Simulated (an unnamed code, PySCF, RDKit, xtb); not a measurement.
**C5H9AlO: ranking a sample of isomers**

A sample of isomers of C5H9AlO is drawn. Aim: find which of them has the lowest free energy at 298.15 K, then its properties. The sample is small against all isomers, and the most stable one of this formula need not be in it.

The funnel: GFN2-xTB relaxations, single points with a density functional, relaxations at r2SCAN-D4/def2-SVP, harmonic vibrations (at GFN2-xTB), and a last energy at a higher level. All values are calculated.

## 1. Drawing up candidates

Isomers were taken from a list of plausible structures; this is a sample, not all of them. That gives 4 candidates.

```tsv
label	SMILES	spin
c121	C=C[CH2][Al]([CH3])[CH]=O	singlet
c806	C=C[C@@H](C=O)[AlH][CH3]	singlet
c868	C=C[CH2][AlH][CH2]C=O	singlet
c971	C=[CH][Al]([CH3])[CH2]C=O	singlet
```

Candidates are built by distance geometry, with a force field where one applies, in up to four conformers (letters a to d).

## 2. Search with GFN2-xTB

All 16 starts are relaxed the same way. One of them, c868d (taken from a list of positional isomers, embedded by distance geometry and UFF), in full:

Contents of start.xyz:

```xyz
16
c868d
C     -1.945403     1.927766     0.262805
C     -1.182521     1.418811    -0.662672
C     -1.015405    -0.076173    -0.824784
C      0.930064     0.485514     2.014414
C      1.841812    -0.264469     2.938954
Al     0.265205    -0.762216     0.574352
O      1.390187    -1.042257     3.716835
H     -2.071771     3.015001     0.310410
H     -2.442955     1.349244     0.997900
H     -0.699609     2.033508    -1.417991
H     -1.973927    -0.575669    -0.743962
H     -0.537519    -0.296331    -1.786596
H      0.620987    -2.333440     0.675873
H      1.520991     1.246012     1.466934
H      0.103570     0.941476     2.549157
H      2.959768    -0.103612     2.943839
```

The run is started by

```console
$ xtb start.xyz --gfn 2 --opt
```

The program printed, shortened:

```text
* xtb version 6.7.1
[...]
          :  # basis functions                  43          :
[...]
          :  # electrons                        38          :
[...]
          :  Hamiltonian                  GFN2-xTB          :
[...]
          :  net charge                          0          :
          :  unpaired electrons                  0          :
[...]
   *** convergence criteria satisfied after 15 iterations ***
[...]
   *** GEOMETRY OPTIMIZATION CONVERGED AFTER 62 ITERATIONS ***
[...]
   *** convergence criteria satisfied after 3 iterations ***
[...]
         ::                     SUMMARY                     ::
         :::::::::::::::::::::::::::::::::::::::::::::::::::::
         :: total energy             -20.419279235888 Eh    ::
         :: gradient norm              0.000825582297 Eh/a0 ::
         :: HOMO-LUMO gap              3.818631061004 eV    ::
         ::.................................................::
         :: SCC energy               -20.725406107586 Eh    ::
         :: -> isotropic ES            0.043475623080 Eh    ::
         :: -> anisotropic ES          0.007619164951 Eh    ::
         :: -> anisotropic XC          0.005455442636 Eh    ::
         :: -> dispersion             -0.009731111808 Eh    ::
         :: repulsion energy           0.306126871699 Eh    ::
         :: add. restraining           0.000000000000 Eh    ::
         :: total charge               0.000000000000 e     ::
         :::::::::::::::::::::::::::::::::::::::::::::::::::::
[...]
        19        2.0000           -0.3649479              -9.9307 (HOMO)
        20                         -0.2246158              -6.1121 (LUMO)
[...]
          | TOTAL ENERGY              -20.419279235888 Eh   |
          | GRADIENT NORM               0.000825582297 Eh/α |
          | HOMO-LUMO GAP               3.818631061004 eV   |
           -------------------------------------------------
[...]
```

## 3. What the search left

16 of the 16 relaxations converged; the search merged 1 into others by its test of bonds and energy. 15 distinct structures remain:

```tsv
label	start	SMILES after	spin	energy (kcal/mol)	note
c806a	drawn	[CH2][CH][CH][CH][O][AlH][CH3] ‡	singlet	0.0	bonds changed
c806c	drawn	[CH2][CH][CH][CH][O][AlH][CH3] ‡	singlet	0.2	bonds changed
c806d	drawn	[CH2][CH][CH][CH][O][AlH][CH3] ‡	singlet	0.3	bonds changed
c806b	drawn	[CH2][CH][CH][CH][O][AlH][CH3] ‡	singlet	0.4	bonds changed
c868d	drawn	[CH2][CH][CH2][AlH][O][CH][CH2] ‡	singlet	8.7	bonds changed
c868a	drawn	[CH2][CH][CH2][AlH][O][CH][CH2] ‡	singlet	9.0	bonds changed
c868b	drawn	[CH2][CH][CH2][AlH][O][CH][CH2] ‡	singlet	9.0	bonds changed
c868c	drawn	[CH2][CH][CH2][AlH][O][CH][CH2] ‡	singlet	9.0	bonds changed
c971b	drawn	[CH2][CH][O][Al]([CH3])[CH][CH2] ‡	singlet	23.0	bonds changed
c971d	drawn	[CH2][CH][O][Al]([CH3])[CH][CH2] ‡	singlet	23.1	bonds changed
c971a	drawn	[CH2][CH][O][Al]([CH3])[CH][CH2] ‡	singlet	23.4	bonds changed
c121c	drawn	[CH2][CH][CH2][CH]1[O][Al]1[CH3] ‡	singlet	48.6	bonds changed
c121a	drawn	[CH2][CH][CH2][CH]1[O][Al]1[CH3] ‡	singlet	48.8	bonds changed
c121b	drawn	[CH2][CH][CH2][CH]1[O][Al]1[CH3] ‡	singlet	48.9	bonds changed
c121d	drawn	[CH2][CH][CH2][Al]1([CH3])[CH][O]1 ‡	singlet	73.9	bonds changed
```

‡ marks the bonded skeleton alone, with all bonds drawn single: no Lewis structure was assigned that passes a check against the bond lengths.

## 4. Screening with a density functional

A choice of the minima (the low ones first, few conformers of a pattern, up to a cap) and the lowest that fell apart get a single point at r2SCAN-D4/def2-SVP on the tight-binding geometry, and one at HF/STO-3G for comparison. Some singlets are also tried as triplets at the same geometry (label ending in t). Within 40 kcal/mol but not screened, among others: c806d, c806b, c868b, c868c, c971a. The first, c806a:

Contents of input.yaml:

```yaml
crystal:
  periodic: [false, false, false]
  atoms:
    - {symbol: C, position_ang: [1.565669, 1.479920, 3.144105]}
    - {symbol: C, position_ang: [1.615100, 1.156850, 1.855177]}
    - {symbol: C, position_ang: [0.493104, 0.635227, 1.115555]}
    - {symbol: C, position_ang: [0.554031, 0.319463, -0.179432]}
    - {symbol: C, position_ang: [-2.986970, -2.195410, -0.948836]}
    - {symbol: Al, position_ang: [-1.821339, -0.753059, -1.669145]}
    - {symbol: O, position_ang: [-0.484539, -0.165712, -0.880250]}
    - {symbol: H, position_ang: [2.421805, 1.867498, 3.668797]}
    - {symbol: H, position_ang: [0.660755, 1.366874, 3.718465]}
    - {symbol: H, position_ang: [2.535985, 1.278986, 1.299653]}
    - {symbol: H, position_ang: [-0.438614, 0.497554, 1.647966]}
    - {symbol: H, position_ang: [1.468116, 0.440898, -0.752160]}
    - {symbol: H, position_ang: [-2.023931, -0.047088, -3.012213]}
    - {symbol: H, position_ang: [-3.807265, -2.443777, -1.625388]}
    - {symbol: H, position_ang: [-3.434199, -1.920283, 0.012454]}
    - {symbol: H, position_ang: [-2.426890, -3.119268, -0.768190]}
basis:
  gaussian:
    orbitals: def2-SVP
total_charge: 0
hamiltonian:
  xc: {name: r2SCAN}
  dispersion: d4
scf:
  lower_state_search: "off"
output:
  orbitals: {seedname: orbitals}
```

The run is started by

```console
$ dft run input.yaml --threads 2 --pin off --max-ram 5220MiB --events-out events.jsonl --progress --plain --runs-dir runs
```

The program printed, shortened:

```text
Warning: RAYON_NUM_THREADS=2 ignored (pool sized by the plan → 2); use --threads N
Functional definition: r2SCAN
  name "r2SCAN"
[...]
1648 factors; their error is unknown
[...]
mean field -13963.18819634 eV, -513.1377016268 hartree, gradient 4.4e-6 eV, S^2 0.000000; 0 other end points of the search recorded, 0 dependent functions left out
reference -13963.18821092 eV, -513.1377021623 hartree; 30, 30 occupied and 117, 117 virtual orbitals, 1648 factors
Total energy: -13963.27146696 eV, -513.1407617656 hartree
Checks for a lower state left out: stability, starts, cluster_reference, orbital_swaps, neighbouring_geometries, increment
```

Run time: 9.4 s. Hardware: 2 threads of Intel Xeon at 2.50GHz (Skylake/Cascade Lake), shared host; peak memory 0.19 GiB.

Relative energies in kcal/mol, each column from its lowest structure that stays in one piece:

```tsv
label	SMILES	spin	GFN2-xTB	HF/STO-3G	r2SCAN-D4/def2-SVP
c971d	[CH2][CH][O][Al]([CH3])[CH][CH2] ‡	singlet	23.1	0.2	0.0
c971b	[CH2][CH][O][Al]([CH3])[CH][CH2] ‡	singlet	23.0	0.0	0.2
c806c	[CH2][CH][CH][CH][O][AlH][CH3] ‡	singlet	0.2	5.4	0.3
c806a	[CH2][CH][CH][CH][O][AlH][CH3] ‡	singlet	0.0	5.1	0.7
c868d	[CH2][CH][CH2][AlH][O][CH][CH2] ‡	singlet	8.7	14.9	10.8
c868a	[CH2][CH][CH2][AlH][O][CH][CH2] ‡	singlet	9.0	14.4	11.1
c806ct	[CH2][CH][CH][CH][O][AlH][CH3] ‡	triplet	–	–	66.0
c971dt	[CH2][CH][O][Al]([CH3])[CH][CH2] ‡	triplet	–	–	89.8
```

‡ marks the bonded skeleton alone, with all bonds drawn single: no Lewis structure was assigned that passes a check against the bond lengths.

Measured from c971d, GFN2-xTB misplaces c868a by 25 kcal/mol against r2SCAN-D4/def2-SVP, so minima dropped on its energies alone could hide the lowest isomer.

## 5. A second relaxation of flagged starts

The first, c121ar:

Contents of input.yaml:

```yaml
basis:
  gaussian: {orbitals: def2-SVP}
crystal:
  periodic: [false, false, false]
  atoms:
    - {symbol: C, position_ang: [0.862555, -2.849376, 0.662271]}
    - {symbol: C, position_ang: [-0.062816, -1.924566, 0.546909]}
    - {symbol: C, position_ang: [-0.174223, -1.031026, -0.663244]}
    - {symbol: C, position_ang: [0.648887, 2.330341, -0.518597]}
    - {symbol: C, position_ang: [3.092703, 0.016762, -0.525329]}
    - {symbol: Al, position_ang: [1.234262, 0.443355, -0.559409]}
    - {symbol: O, position_ang: [3.947619, 0.878177, -0.489284]}
    - {symbol: H, position_ang: [1.646292, -2.955248, -0.094172]}
    - {symbol: H, position_ang: [0.919197, -3.473422, 1.576791]}
    - {symbol: H, position_ang: [-0.825581, -1.787576, 1.349706]}
    - {symbol: H, position_ang: [-0.019459, -1.629851, -1.607714]}
    - {symbol: H, position_ang: [-1.186144, -0.515390, -0.638826]}
    - {symbol: H, position_ang: [-0.497155, 2.369249, -0.482479]}
    - {symbol: H, position_ang: [0.998390, 2.954744, -1.362108]}
    - {symbol: H, position_ang: [0.984376, 2.818502, 0.468026]}
    - {symbol: H, position_ang: [3.471013, -1.075257, -0.578460]}
hamiltonian: {xc: r2scan, dispersion: d4}
scf: {lower_state_search: off}
relax: {f_tol: 0.01}
output: {orbitals: {seedname: orbitals}}
```

The run is started by

```console
$ dft run input.yaml --threads 2 --pin off --max-ram 5220MiB --events-out events.jsonl --progress --plain --runs-dir runs
```

The program printed, shortened:

```text
Warning: RAYON_NUM_THREADS=2 ignored (pool sized by the plan → 2); use --threads N
[...]
[... 2 set-up lines as earlier in the session ...]
[...]
1648 factors; their error is unknown
[...]
mean field -13961.38962887 eV, -513.0716054913 hartree, gradient 6.0e-6 eV, S^2 0.000000; 0 other end points of the search recorded, 0 dependent functions left out
[...]
reference -13961.38964138 eV, -513.0716059510 hartree; 30, 30 occupied and 117, 117 virtual orbitals, 1648 factors
[...]
Atom 12 at    -0.403523     1.867890     0.695882 Å, force     0.002461     0.000830     0.000388 eV/Å
Atom 13 at     0.649359     2.557007    -0.557488 Å, force    -0.001287    -0.000859     0.002176 eV/Å
Atom 14 at     1.282345     2.281220     1.072405 Å, force    -0.002516    -0.002427    -0.004281 eV/Å
Atom 15 at     3.198844    -1.488633    -1.362303 Å, force     0.003409     0.009995     0.000879 eV/Å
Dipole moment:    -0.591590    -0.301628     0.219296 e Å
Checks for a lower state left out: stability, starts, cluster_reference, orbital_swaps, neighbouring_geometries, increment
```

Wall time 5.3 min (2 threads of Intel Xeon at 2.50GHz (Skylake/Cascade Lake), shared host); peak memory 0.21 GiB.

Energies at r2SCAN-D4/def2-SVP after that relaxation, from the lowest structure of the screen (which was not relaxed at this level):

```tsv
label	SMILES	spin	energy (kcal/mol)
c121ar	[CH3][Al]12([CH][O])[CH2][CH]1[CH2]2 ‡	singlet	22.6
c806ar	[CH3][AlH]1[CH2][CH][CH]1[CH][O] ‡	singlet	13.3
```

‡ marks the bonded skeleton alone, with all bonds drawn single: no Lewis structure was assigned that passes a check against the bond lengths.

## 6. Third filter: density-functional geometries

5 candidates are relaxed at r2SCAN-D4/def2-SVP (chosen among the lowest in one piece, one conformer a pattern). The first, c971d:

Contents of input.yaml:

```yaml
crystal:
  periodic: [false, false, false]
  atoms:
    - {symbol: C, position_ang: [1.610516, 1.484024, -2.253664]}
    - {symbol: C, position_ang: [1.354021, 0.621525, -1.272511]}
    - {symbol: C, position_ang: [1.537958, -0.132266, 2.191324]}
    - {symbol: C, position_ang: [4.296828, 4.007837, 0.631244]}
    - {symbol: C, position_ang: [3.052900, 3.759995, 1.003033]}
    - {symbol: Al, position_ang: [1.805475, 1.057862, 0.614997]}
    - {symbol: O, position_ang: [2.452979, 2.566429, 0.878048]}
    - {symbol: H, position_ang: [1.385696, 1.289380, -3.295648]}
    - {symbol: H, position_ang: [2.064870, 2.444433, -2.047956]}
    - {symbol: H, position_ang: [0.895571, -0.328327, -1.546685]}
    - {symbol: H, position_ang: [2.487858, -0.371587, 2.679363]}
    - {symbol: H, position_ang: [0.913020, 0.339922, 2.955856]}
    - {symbol: H, position_ang: [1.064948, -1.079059, 1.923911]}
    - {symbol: H, position_ang: [4.909474, 3.237451, 0.194521]}
    - {symbol: H, position_ang: [4.728903, 4.982917, 0.753774]}
    - {symbol: H, position_ang: [2.423139, 4.529753, 1.440095]}
basis:
  gaussian:
    orbitals: def2-SVP
relax:
  f_tol: 0.006
hamiltonian:
  xc: {name: r2SCAN}
  dispersion: d4
scf:
  lower_state_search: "off"
```

The run is started by

```console
$ dft run input.yaml --threads 2 --pin off --max-ram 5220MiB --events-out events.jsonl --progress --plain --runs-dir runs
```

The program printed, shortened:

```text
Warning: RAYON_NUM_THREADS=2 ignored (pool sized by the plan → 2); use --threads N
[...]
[... 2 set-up lines as earlier in the session ...]
[...]
1648 factors; their error is unknown
[...]
mean field -13963.21393671 eV, -513.1386475676 hartree, gradient 4.4e-6 eV, S^2 0.000000; 0 other end points of the search recorded, 0 dependent functions left out
[...]
reference -13963.21395029 eV, -513.1386480666 hartree; 30, 30 occupied and 117, 117 virtual orbitals, 1648 factors
[...]
Atom 12 at     0.987413    -1.171452     1.822262 Å, force     0.000244     0.001837     0.001151 eV/Å
Atom 13 at     4.529267     2.942408    -0.250478 Å, force    -0.000840     0.001252     0.000396 eV/Å
Atom 14 at     4.524856     4.799617     0.035962 Å, force    -0.000117     0.000395     0.000108 eV/Å
Atom 15 at     2.559173     4.616275     1.478909 Å, force     0.000618    -0.000798    -0.000557 eV/Å
Dipole moment:    -0.118150    -0.154725    -0.085133 e Å
Checks for a lower state left out: stability, starts, cluster_reference, orbital_swaps, neighbouring_geometries, increment
```

Wall time 2.7 min (2 threads of Intel Xeon at 2.50GHz (Skylake/Cascade Lake), shared host); peak memory 0.2 GiB.

Energy change by step (eV): 0.0000, -0.0898, -0.0929, -0.1065, -0.1116, -0.1164, -0.1221, -0.1268, -0.1323, -0.1376, -0.1422, -0.1449, -0.1464, -0.1484, -0.1490, -0.1492, -0.1494, -0.1493, -0.1495, -0.1495, -0.1495, -0.1495, -0.1495, -0.1496.

After the run. Bond lengths: C1–C2 1.348 Å, C4–C5 1.342 Å, C2–Al6 1.943 Å, C3–Al6 1.942 Å, C5–O7 1.338 Å, Al6–O7 1.723 Å, C1–H8 1.100 Å, C1–H9 1.098 Å, C2–H10 1.102 Å, C3–H11 1.104 Å, C3–H12 1.104 Å, C3–H13 1.102 Å, C4–H14 1.095 Å, C4–H15 1.092 Å, C5–H16 1.101 Å. Some angles: C1–C2–Al6 122.6°, C4–C5–O7 126.1°, C2–Al6–C3 126.5°, C2–Al6–O7 118.2°, C3–Al6–O7 115.3°, C5–O7–Al6 146.0°, C1–C2–H10 116.1°, Al6–C2–H10 121.3°, C2–C1–H8 122.6°, C2–C1–H9 122.0°.

(Continued in part 2 of 3.)
